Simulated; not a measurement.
# BiAu2: one candidate structure, part 2 of 2

Aim: relax BiAu2 from this start, cadmium chloride type (R-3m, No. 166), and see where it ends.

DFT PBE, scalar-relativistic, plane waves, PAW. Earlier steps stand in the parts before.

## 4. Full relaxation

input.yaml

```yaml
crystal:
  lattice:
    - [1.9815189291, 1.1440304871, 5.4408805744]
    - [-1.9815189291, 1.1440304871, 5.4408805744]
    - [0.0, -2.2880609742, 5.4408805744]
  atoms:
    - { symbol: Bi, position: [0.0, 0.0, 0.0] }
    - { symbol: Au, position: [0.7815045654, 0.7815045654, 0.7815045654] }
    - { symbol: Au, position: [0.2184954346, 0.2184954346, 0.2184954346] }
basis:
  ecutwfc: 420
kpoints:
  mp_grid: { grid: [12, 12, 12] }
hamiltonian:
  xc: pbe
scf:
  occupations: { method: gaussian, width: 0.1 }
output:
  forces: true
  stress: true
  eigenvalues: true
relax:
  adjacent_minimum: "off"
  f_tol: 0.01
  max_steps: 80
  cell: { stress_tol: 0.05 }
```

Command:

```sh
$ dft run input.yaml --threads 1 --pin off --max-ram 2560MiB --backend cpu --events-out ev --progress --plain --runs-dir out
```

What it wrote:

```text
Warning: RAYON_NUM_THREADS=1 ignored (pool sized by the plan → 1); use --threads N
basis.fft_grid_basis auto: the FFT boxes are laid along the combinations [[1, 0, -1], [0, 1, -1], [0, 0, 1]] of the cell's own vectors, 3.963, 3.963 and 5.902 Å long. The dense box has 27×27×40 points. Along the cell's own vectors, as sized, it would have 40×40×40, 2.19 times as many. Of the 12 symmetry operations that the crystal satisfies within crystal.symmetry.tolerance (time reversal apart; of a slab, those that keep its plane) the dense box along the cell's own vectors carries 12, and the one as laid loses 8 of those. basis.fft_grid_basis: typed keeps the cell's own vectors: state it where this run's energies or levels are differenced outside the engine with another run's, or held beside a run that keeps those vectors.
Engine: dft, aarch64-unknown-linux-gnu
Pseudopotentials: kind: paw
Pseudopotential: Bi, paw, valence charge 15, recommended cutoff 420 eV (normal), Bi.paw
Pseudopotential: Au, paw, valence charge 19, recommended cutoff 420 eV (normal), Au.paw
Functional definition: PBE
  parameter kappa = 0.804
  parameter beta = 0.06672455060314922
  exchange = pbe_x(kappa = kappa, mu = beta*pi^2/3)
  correlation = pbe_c(beta = beta)
Crystal: 3 atoms, lattice volume = 74.004 Å³
Basis set: ecut = 420 eV, 1453 PW (Γ), FFT grids on a1−a3, a2−a3, a3, exchange–correlation on 54×54×80 points (8 copies of the dense FFT grid, shifted against one another)
Bands: 32, of which v1, the nominal top of the filled ones, is band 27 counted from 1 (26 counted from 0)
Symmetry: 12 space group operations
Space group: R-3m (ITA 166), of the structure as read, at distance tolerance 4.2e-5 Å
k-points: 189 of 1728
Non-local potential: Bi, projectors of the file, l = 0: 2, l = 1: 2, l = 2: 2, l = 3: 2
Non-local potential: Au, projectors of the file, l = 0: 3, l = 1: 2, l = 2: 2, l = 3: 1
PAW form: soft (Blöchl's): semilocal exchange-correlation on the pseudo side does not see the compensation charge
PAW one-centre angular grid: Bi, 590 points (default); XC on 64 Gauss nodes
PAW one-centre angular grid: Au, 590 points (default); XC on 64 Gauss nodes
Initial density: superposition of atomic densities (neutral atoms: chi_scale 0, normalization atom), corrected by the library's trained network
Initial wavefunctions: pseudopotential atomic-orbital guess
Functional: x = pbe(κ = 0.804, μ = 0.2195149727645171), c = pbe(β = 0.06672455060314922)
SCF iter   1: F=—  HF=-38695.026454 eV  |F-HF|=—  |Δ(HF+E_count)|=         —  Δρ=2.14e-3  dr2=4.16e-3  ethr=1.77e-3  ⟨swp⟩=6.1  Hψ=23029  notcnv=0
preconditioner: auto → LDOS  [metal: Δε(μ)=0.007 eV  Ē_g=13.665 eV  σ=0.100 eV  W_gap=0.04  n_scr=22 (ndim 8)  ℏωp=26.3 eV  f_vac=0.013  D(μ)=1.17/eV (n_scr^D=2)  β→1.0]
SCF iter   2: F=—  HF=-38695.029027 eV  |F-HF|=—  |Δ(HF+E_count)|=   2.57e-3  Δρ=9.75e-4  dr2=1.01e-3  ethr=7.85e-6  ⟨swp⟩=3.0  Hψ=14330  notcnv=0
SCF iter   3: F=—  HF=-38695.028848 eV  |F-HF|=—  |Δ(HF+E_count)|=   1.79e-4  Δρ=4.26e-4  dr2=2.05e-4  ethr=1.91e-6  ⟨swp⟩=2.0  Hψ=10440  notcnv=0
SCF iter   4: F=—  HF=-38695.028809 eV  |F-HF|=—  |Δ(HF+E_count)|=   3.93e-5  Δρ=9.81e-5  dr2=1.16e-5  ethr=3.86e-7  ⟨swp⟩=2.0  Hψ=7904  notcnv=0
SCF iter   5: F=—  HF=-38695.028804 eV  |F-HF|=—  |Δ(HF+E_count)|=   4.96e-6  Δρ=1.96e-5  dr2=2.98e-7  ethr=2.19e-8  ⟨swp⟩=2.0  Hψ=8133  notcnv=0
SCF iter   6: F=-38695.028804 eV  HF=-38695.028804 eV  |F-HF|=8.11e-9  |Δ(HF+E_count)|=   2.78e-8  Δρ=4.36e-6  dr2=1.71e-8  ethr=1.89e-10  ⟨swp⟩=8.7  Hψ=29928  notcnv=0
SCF 1 converged in 6 iterations: F = -38695.028804 eV  dr2 = 1.71e-8
relax step   1: F+E_penalty+E_count = -38695.02880384 eV  Δ(F+E_penalty+E_count) = +0.000e0 eV  max|allowed force component| = 2.140e-2 eV/Å  Δτ_max = 0.0000 Å  P = -0.137 GPa  Ω = 74.004 Å³  (6 SCF iters, dr2 threshold 1.00e-7 eV, accepted)
Crystal: 3 atoms, lattice volume = 73.734 Å³
Initial density: handed on by an earlier stage of this run
Initial wavefunctions: those handed on with the density
iter 1 solved again at ethr=6.03e-7 eV; its pass at ethr=3.10e-3 eV (dr2=3.20e-4 eV) is discarded
SCF iter   1: F=—  HF=-38695.029058 eV  |F-HF|=—  |Δ(HF+E_count)|=         —  Δρ=4.89e-4  dr2=3.71e-4  ethr=6.03e-7  ⟨swp⟩=2.1  Hψ=27791  notcnv=0
preconditioner: auto → LDOS  [metal: Δε(μ)=0.012 eV  Ē_g=13.684 eV  σ=0.100 eV  W_gap=0.07  n_scr=22 (ndim 8)  ℏωp=26.3 eV  f_vac=0.013  D(μ)=1.17/eV (n_scr^D=2)  β→1.0]
SCF iter   2: F=—  HF=-38695.029039 eV  |F-HF|=—  |Δ(HF+E_count)|=   1.89e-5  Δρ=4.32e-4  dr2=2.45e-4  ethr=6.03e-7  ⟨swp⟩=2.0  Hψ=10410  notcnv=0
SCF iter   3: F=—  HF=-38695.028976 eV  |F-HF|=—  |Δ(HF+E_count)|=   6.38e-5  Δρ=4.27e-5  dr2=1.81e-6  ethr=4.62e-7  ⟨swp⟩=2.0  Hψ=8330  notcnv=0
SCF iter   4: F=—  HF=-38695.028980 eV  |F-HF|=—  |Δ(HF+E_count)|=   4.55e-6  Δρ=8.22e-6  dr2=3.52e-8  ethr=1.03e-10  ⟨swp⟩=4.9  Hψ=32566  notcnv=0
SCF iter   5: F=-38695.028980 eV  HF=-38695.028980 eV  |F-HF|=1.38e-9  |Δ(HF+E_count)|=   2.84e-9  Δρ=2.04e-6  dr2=2.94e-9  ethr=6.65e-11  ⟨swp⟩=2.9  Hψ=22814  notcnv=0
SCF 2 converged in 5 iterations: F = -38695.028980 eV  dr2 = 2.94e-9
relax step   2: F+E_penalty+E_count = -38695.02898008 eV  Δ(F+E_penalty+E_count) = -1.762e-4 eV  max|allowed force component| = 4.714e-3 eV/Å  Δτ_max = 0.0035 Å  P = +0.116 GPa  Ω = 73.734 Å³  energy of the carried Pulay correction = +7.282e-5 eV  (5 SCF iters, dr2 threshold 5.46e-8 eV, accepted)
Crystal: 3 atoms, lattice volume = 73.828 Å³
iter 1 solved again at ethr=5.72e-8 eV; its pass at ethr=3.10e-3 eV (dr2=3.03e-5 eV) is discarded
SCF iter   1: F=—  HF=-38695.029020 eV  |F-HF|=—  |Δ(HF+E_count)|=         —  Δρ=1.39e-4  dr2=3.66e-5  ethr=5.72e-8  ⟨swp⟩=2.1  Hψ=27762  notcnv=0
preconditioner: auto → LDOS  [metal: Δε(μ)=0.004 eV  Ē_g=13.676 eV  σ=0.100 eV  W_gap=0.02  n_scr=22 (ndim 8)  ℏωp=26.3 eV  f_vac=0.013  D(μ)=1.17/eV (n_scr^D=2)  β→1.0]
SCF iter   2: F=—  HF=-38695.029017 eV  |F-HF|=—  |Δ(HF+E_count)|=   3.68e-6  Δρ=1.33e-4  dr2=1.90e-5  ethr=5.72e-8  ⟨swp⟩=2.0  Hψ=8403  notcnv=0
SCF iter   3: F=—  HF=-38695.029012 eV  |F-HF|=—  |Δ(HF+E_count)|=   4.53e-6  Δρ=2.13e-5  dr2=5.43e-7  ethr=3.59e-8  ⟨swp⟩=2.0  Hψ=10602  notcnv=0
SCF iter   4: F=-38695.029012 eV  HF=-38695.029012 eV  |F-HF|=8.11e-9  |Δ(HF+E_count)|=   1.17e-7  Δρ=3.01e-6  dr2=1.13e-8  ethr=1.55e-10  ⟨swp⟩=6.0  Hψ=25409  notcnv=0
SCF 3 converged in 4 iterations: F = -38695.029012 eV  dr2 = 1.13e-8
relax step   3: F+E_penalty+E_count = -38695.02901186 eV  Δ(F+E_penalty+E_count) = -3.177e-5 eV  max|allowed force component| = 7.043e-4 eV/Å  Δτ_max = 0.0005 Å  P = +0.013 GPa  Ω = 73.828 Å³  energy of the carried Pulay correction = +4.746e-5 eV  (4 SCF iters, dr2 threshold 8.19e-8 eV, accepted)
[... 8 lines left out ...]
relax step   4: F+E_penalty+E_count = -38695.02904005 eV  Δ(F+E_penalty+E_count) = -2.820e-5 eV  max|allowed force component| = 3.859e-4 eV/Å  Δτ_max = 0.0000 Å  P = -0.021 GPa  Ω = 73.842 Å³  energy of the carried Pulay correction = +4.376e-5 eV  (4 SCF iters, dr2 threshold 8.97e-9 eV, accepted)
[... 11 lines left out ...]
relax step   5: F+E_penalty+E_count = -38695.02923836 eV  Δ(F+E_penalty+E_count) = -1.983e-4 eV  max|allowed force component| = 1.134e-3 eV/Å  Δτ_max = 0.0000 Å  P = -0.147 GPa  Ω = 73.805 Å³  energy of the carried Pulay correction = +5.354e-5 eV  (7 SCF iters, accepted)
[... 11 lines left out ...]
relax step   6: F+E_penalty+E_count = -38695.02929150 eV  Δ(F+E_penalty+E_count) = -5.313e-5 eV  max|allowed force component| = 3.746e-3 eV/Å  Δτ_max = 0.0002 Å  P = -0.223 GPa  Ω = 73.608 Å³  energy of the carried Pulay correction = +1.069e-4 eV  (6 SCF iters, dr2 threshold 5.86e-8 eV, rejected (line search))
[... 12 lines left out ...]
relax step   7: F+E_penalty+E_count = -38695.02948839 eV  Δ(F+E_penalty+E_count) = -2.500e-4 eV  max|allowed force component| = 2.279e-4 eV/Å  Δτ_max = 0.0003 Å  P = +0.003 GPa  Ω = 73.550 Å³  energy of the carried Pulay correction = +1.224e-4 eV  (8 SCF iters, accepted)
[... 13 lines left out ...]
relax step   8: F+E_penalty+E_count = -38695.02953270 eV  Δ(F+E_penalty+E_count) = -4.431e-5 eV  max|allowed force component| = 1.302e-4 eV/Å  Δτ_max = 0.0002 Å  P = +0.014 GPa  Ω = 73.456 Å³  energy of the carried Pulay correction = +1.479e-4 eV  (8 SCF iters, accepted)
Initial wavefunctions: pseudopotential atomic-orbital guess (no wavefunctions were taken with the density)
iter 1 solved again at ethr=4.66e-8 eV; its pass at ethr=3.10e-3 eV (dr2=2.47e-5 eV) is discarded
SCF iter   1: F=—  HF=-38695.029335 eV  |F-HF|=—  |Δ(HF+E_count)|=         —  Δρ=9.45e-5  dr2=3.53e-7  ethr=4.66e-8  ⟨swp⟩=4.4  Hψ=42597  notcnv=0
preconditioner: auto → Kerker (q_TF=auto, 2.584 Å⁻¹)  [metal: Δε(μ)=0.008 eV  Ē_g=13.686 eV  σ=0.100 eV  W_gap=0.05  n_scr=22 (ndim 8)  ℏωp=26.4 eV  f_vac=0.008  D(μ)=0.96/eV (n_scr^D=2)]
SCF iter   2: F=—  HF=-38695.029376 eV  |F-HF|=—  |Δ(HF+E_count)|=   4.05e-5  Δρ=4.83e-5  dr2=9.17e-8  ethr=6.67e-10  ⟨swp⟩=2.1  Hψ=9924  notcnv=0
SCF iter   3: F=—  HF=-38695.029389 eV  |F-HF|=—  |Δ(HF+E_count)|=   1.31e-5  Δρ=1.19e-6  dr2=2.44e-10  ethr=1.73e-10  ⟨swp⟩=2.0  Hψ=8501  notcnv=0
SCF iter   4: F=-38695.029389 eV  HF=-38695.029389 eV  |F-HF|=0.00e0  |Δ(HF+E_count)|=   1.74e-9  Δρ=2.84e-7  dr2=2.96e-11  ethr=1.00e-12  ⟨swp⟩=8.9  Hψ=37253  notcnv=0
SCF 9 converged in 4 iterations: F = -38695.029389 eV  dr2 = 2.96e-11
relax step   9: F+E_penalty+E_count = -38695.02938888 eV  Δ(F+E_penalty+E_count) = +1.438e-4 eV  max|allowed force component| = 1.441e-4 eV/Å  Δτ_max = 0.0000 Å  P = +0.014 GPa  Ω = 73.456 Å³  stress off target by 1.58e-2 GPa  SCF on the basis re-selected at this cell (its energy is not comparable with the rows above)  (4 SCF iters)
basis re-selected at this cell: Δ(F+E_penalty+E_count) = +1.438e-4 eV, ΔP = +0.000 GPa vs the last step (what re-selecting the basis moved, of the pressure what is left beyond the Pulay correction that the steps carried, after the strain that the cell walked since its last selection, with what the two solves' SCF thresholds leave and, on support functions, any second-order correction that the steps lacked; it is no measure of the basis error at this ecutwfc). This SCF's stress stands 1.58e-2 GPa from its target on what of the cell is left free (relax.cell.stress_tol is 5.00e-2 GPa) and its largest allowed force component is 1.44e-4 eV/Å (relax.f_tol is 1.00e-2 eV/Å): within both
SCF converged after 4 iterations
Free energy (F): -38695.029389 eV
Harris-Foulkes:  -38695.029389 eV  (|F-HF|=0.00e0)
Internal energy: -38695.024565 eV  (E = F + TS)
E sigma→0 (E₀):  -38695.026977 eV
Entropy (-TS):   -0.004824 eV (-1.608 meV/atom)
Fermi energy:    13.931859 eV
--- Per-component energies (eV) ---
  E_band       = -710.673036
  E_kinetic    = 1511.590395
  E_local      = -6058.128439  (includes V_loc(G=0)·N_el)
  E_nonlocal   = 707.940276
  E_hartree    = 2416.380073
  E_xc         = -606.863658
  E_vxc        = -693.942373  (∫ρ·V_xc dr)
  E_paw        = -30077.052705  (= ΣΔE_a)
  E_vpaw       = -1010.895503  (= ΣTr[D̂ρ^β])
  E_aug_tail   = 0.002404  (compensation charges beyond the density's cutoff)
  E_ewald      = -6588.892909
  E_smearing   = -0.004824  (= −TS)
  E_closure    = -0.000000  (closes the sum)
  Σ components = -38695.029389   (vs F -38695.029389, Δ=0.00e0)
--- Forces (eV/Å), atoms counted from 1 ---
  atom   1  Bi    -0.00000000     0.00000000    -0.00000000
  atom   2  Au     0.00000000    -0.00000000    -0.00014414
  atom   3  Au    -0.00000000    -0.00000000     0.00014414
  max |Σ_I F_I| component: 4.63e-18 eV/Å
--- Stress (GPa, compression-positive) ---
        0.015784       0.000000      -0.000000
        0.000000       0.015784       0.000000
       -0.000000       0.000000       0.011271
  P = ⅓ Tr σ = 0.0143 GPa (0.143 kbar)
--- Band table (eV; the first three rows and the last of 189) ---
  k-point 0: bands = ["-91.3798", "-91.3720", "-42.9055", "-42.8405", "-42.8208", "-42.8208", "-42.7666", "-42.7666", "-9.0959", "-9.0959", "-9.0690", "-9.0586", "-9.0586", "1.6680", "8.3476", "8.9747", "8.9747", "9.1040", "9.1040", "9.1710", "10.7708", "10.7708", "10.9776", "11.1189", "11.2254", "11.2254", "16.7435", "16.7435", "18.9485", "20.8619", "20.8619", "21.0490"]
  k-point 1: bands = ["-91.3797", "-91.3721", "-42.9052", "-42.8451", "-42.8213", "-42.8167", "-42.7668", "-42.7662", "-9.0962", "-9.0930", "-9.0672", "-9.0598", "-9.0586", "1.7381", "8.3663", "8.8961", "8.9800", "8.9891", "9.1461", "9.3939", "10.6511", "10.7624", "10.9064", "11.1492", "11.2116", "11.4593", "15.9333", "16.6202", "19.4800", "19.8891", "20.8708", "21.6309"]
  k-point 2: bands = ["-91.3793", "-91.3724", "-42.9041", "-42.8538", "-42.8225", "-42.8095", "-42.7673", "-42.7652", "-9.0976", "-9.0855", "-9.0644", "-9.0605", "-9.0581", "1.9398", "8.4093", "8.7434", "9.0061", "9.0079", "9.2547", "9.5907", "10.5058", "10.7055", "10.7356", "11.1709", "11.3560", "11.7906", "14.7396", "16.3470", "18.1498", "20.5879", "20.6293", "21.8569"]
  k-point 188: bands = ["-91.3798", "-91.3720", "-42.9052", "-42.8409", "-42.8207", "-42.8207", "-42.7666", "-42.7666", "-9.0960", "-9.0960", "-9.0695", "-9.0589", "-9.0589", "1.9301", "6.7716", "8.9843", "9.0162", "9.0162", "9.3965", "9.3965", "10.3613", "10.3613", "10.7345", "11.1526", "11.1526", "15.6705", "16.4365", "16.7119", "16.7119", "22.2086", "22.3258", "22.4637"]
--- Relaxed structure (8 steps of the walk, 7 accepted, 1 SCFs on fresh bases) ---
  F+E_penalty+E_count = -38695.02938888 eV   max|allowed force component| = 1.441e-4 eV/Å   (the final SCF, on the basis selected at the relaxed cell)
  cell:  # Å, volume = 73.4561 Å³
    - [1.9563257050672702, 1.1294851724431727, 5.540578495029675]
    - [-1.9563257050672702, 1.1294851724431727, 5.540578495029675]
    - [5.6219498610183585e-33, -2.2589703448863454, 5.540578495029675]
  atoms:
    - { symbol: Bi, position: [-2.241783158750379e-20, -2.2417831587503726e-20, -2.241783158750338e-20] }
    - { symbol: Au, position: [0.781715132286024, 0.781715132286024, 0.781715132286024] }
    - { symbol: Au, position: [0.21828486771397604, 0.21828486771397604, 0.21828486771397604] }
```

It took 2.8 min on 1 thread of Arm Neoverse V2, shared host; peak memory 0.59 GiB.

The steps of the relaxation:

| step | E - E(step 1) (eV/cell) | largest force component (eV/Å) | pressure (GPa) | volume (Å³) |
| --- | --- | --- | --- | --- |
| 1 | 0.0000 | 0.0214 | -0.14 | 74.00 |
| 2 | -0.0002 | 0.0047 | 0.12 | 73.73 |
| 3 | -0.0002 | 0.0007 | 0.01 | 73.83 |
| 4 | -0.0002 | 0.0004 | -0.02 | 73.84 |
| 5 | -0.0004 | 0.0011 | -0.15 | 73.81 |
| 6 | -0.0005 | 0.0037 | -0.22 | 73.61 |
| 7 | -0.0007 | 0.0002 | 0.00 | 73.55 |
| 8 | -0.0007 | 0.0001 | 0.01 | 73.46 |
| 9 | -0.0006 | 0.0001 | 0.01 | 73.46 |

Step 1 is the start. Step 9 repeats the geometry before it on a plane-wave basis chosen anew for that cell, so its energy need not be comparable with the rows above. Step 6 was tried and not accepted.

Lengths and angles in the start's conventional setting:

|  | before | after | change |
| --- | --- | --- | --- |
| a (Å) | 3.963 | 3.913 | -1.3 % |
| b (Å) | 3.963 | 3.913 | -1.3 % |
| c (Å) | 16.323 | 16.622 | +1.8 % |
| volume (Å³/atom) | 24.67 | 24.49 | -0.7 % |
| shortest distance (Å) | 2.846 | 2.837 | -0.3 % |
| space group (0.01 Å) | R-3m | R-3m | same |

The run keeps the 12 symmetry operations of the start, so it could not have lowered the symmetry.

## 5. Changed: ecutrho_ratio 12, xc revpbe, chi_scale 0.0, ecutwfc left out

input.yaml

```yaml
crystal:
  lattice:
    - [1.9563257051, 1.1294851724, 5.540578495]
    - [-1.9563257051, 1.1294851724, 5.540578495]
    - [0.0, -2.2589703449, 5.540578495]
  atoms:
    - { symbol: Bi, position: [0.0, 0.0, 0.0] }
    - { symbol: Au, position: [0.7817151323, 0.7817151323, 0.7817151323] }
    - { symbol: Au, position: [0.2182848677, 0.2182848677, 0.2182848677] }
basis:
  ecutrho_ratio: 12
kpoints:
  mp_grid: { grid: [12, 12, 12] }
hamiltonian:
  xc: revpbe
scf:
  occupations: { method: gaussian, width: 0.1 }
  initial_density: { chi_scale: 0.0 }
output:
  forces: true
  eigenvalues: true
  stress: true
```

Command:

```sh
$ dft run input.yaml --threads 1 --pin off --max-ram 2560MiB --backend cpu --events-out ev --progress --plain --runs-dir out
```

What it wrote, shortened:

```text
Warning: RAYON_NUM_THREADS=1 ignored (pool sized by the plan → 1); use --threads N
[...]
[... 3 set-up lines as earlier in the session ...]
Functional definition: revPBE
[...]
Crystal: 3 atoms, lattice volume = 73.456 Å³
Basis set: ecut = 420 eV, 1441 PW (Γ), FFT grids on a1−a3, a2−a3, a3, exchange–correlation on 96×96×144 points (8 copies of the dense FFT grid, shifted against one another)
Bands: 32, of which v1, the nominal top of the filled ones, is band 27 counted from 1 (26 counted from 0)
[... 2 set-up lines as earlier in the session ...]
k-points: 189 of 1728
[...]
SCF iter   1: F=—  HF=-38726.758806 eV  |F-HF|=—  |Δ(HF+E_count)|=         —  Δρ=4.67e-2  dr2=1.96e0  ethr=3.10e-3  ⟨swp⟩=6.0  Hψ=22339  notcnv=0
[...]
SCF iter   9: F=-38726.308357 eV  HF=-38726.308357 eV  |F-HF|=4.11e-9  |Δ(HF+E_count)|=   7.56e-8  Δρ=3.62e-6  dr2=7.68e-9  ethr=1.89e-10  ⟨swp⟩=9.8  Hψ=27825  notcnv=0
[...]
SCF converged after 9 iterations
Free energy (F): -38726.308357 eV
[...]
E sigma→0 (E₀):  -38726.305939 eV
Entropy (-TS):   -0.004835 eV (-1.612 meV/atom)
Fermi energy:    14.029315 eV
[...]
--- Forces (eV/Å), atoms counted from 1 ---
  atom   1  Bi     0.00000000     0.00000000     0.00000000
  atom   2  Au     0.00000000     0.00000000    -0.03382745
  atom   3  Au     0.00000000    -0.00000000     0.03382745
[...]
--- Stress (GPa, compression-positive) ---
        1.693026       0.000000      -0.000000
        0.000000       1.693026      -0.000000
        0.000000      -0.000000       1.958890
  P = ⅓ Tr σ = 1.7816 GPa (17.816 kbar)
--- Band table (eV; the first three rows and the last of 189) ---
[...]
```

It took 21 s on 1 thread of Arm Neoverse V2, shared host; peak memory 0.68 GiB.

| run | ending | energy change | pressure (GPa) | gap (eV) | force (eV/Å) | cycles | time |
| --- | --- | --- | --- | --- | --- | --- | --- |
| step 4 | converged | - | 0.0 | 0.00 | 0.00 | - | 2.8 min |
| variant | converged | not comparable | 1.8 | 0.00 | 0.03 | 9 | 21 s |

After a change of functional the difference of the totals has no physical meaning; the pressure goes from 0.0 to 1.8 GPa and the largest force goes from 0.00 to 0.03 eV/Å. The numerical grids changed too.

## 6. Results

This closing draws on all 2 parts. Changes of volume or cell count from the first structure of part 1.

Formation energies count from the elements, computed with the same settings in runs not shown here.

| quantity | value |
| --- | --- |
| cell (conventional) | a = 3.913 Å, b = 3.913 Å, c = 16.622 Å, α = 90.00°, β = 90.00°, γ = 120.00° |
| space group | R-3m (No. 166) |
| volume | 24.49 Å³/atom |
| gap on the mesh | none (metal) |
| formation energy from the elements | +0.058 eV/atom |

In words: The space group stayed R-3m, and from the first guess the volume went from 21.94 to 24.49 Å³/atom. The formation energy of +0.06 eV/atom is positive, so the elements lie lower than this structure; another structure of the compound can lie lower. Spin-orbit coupling is left out for Au, Bi.
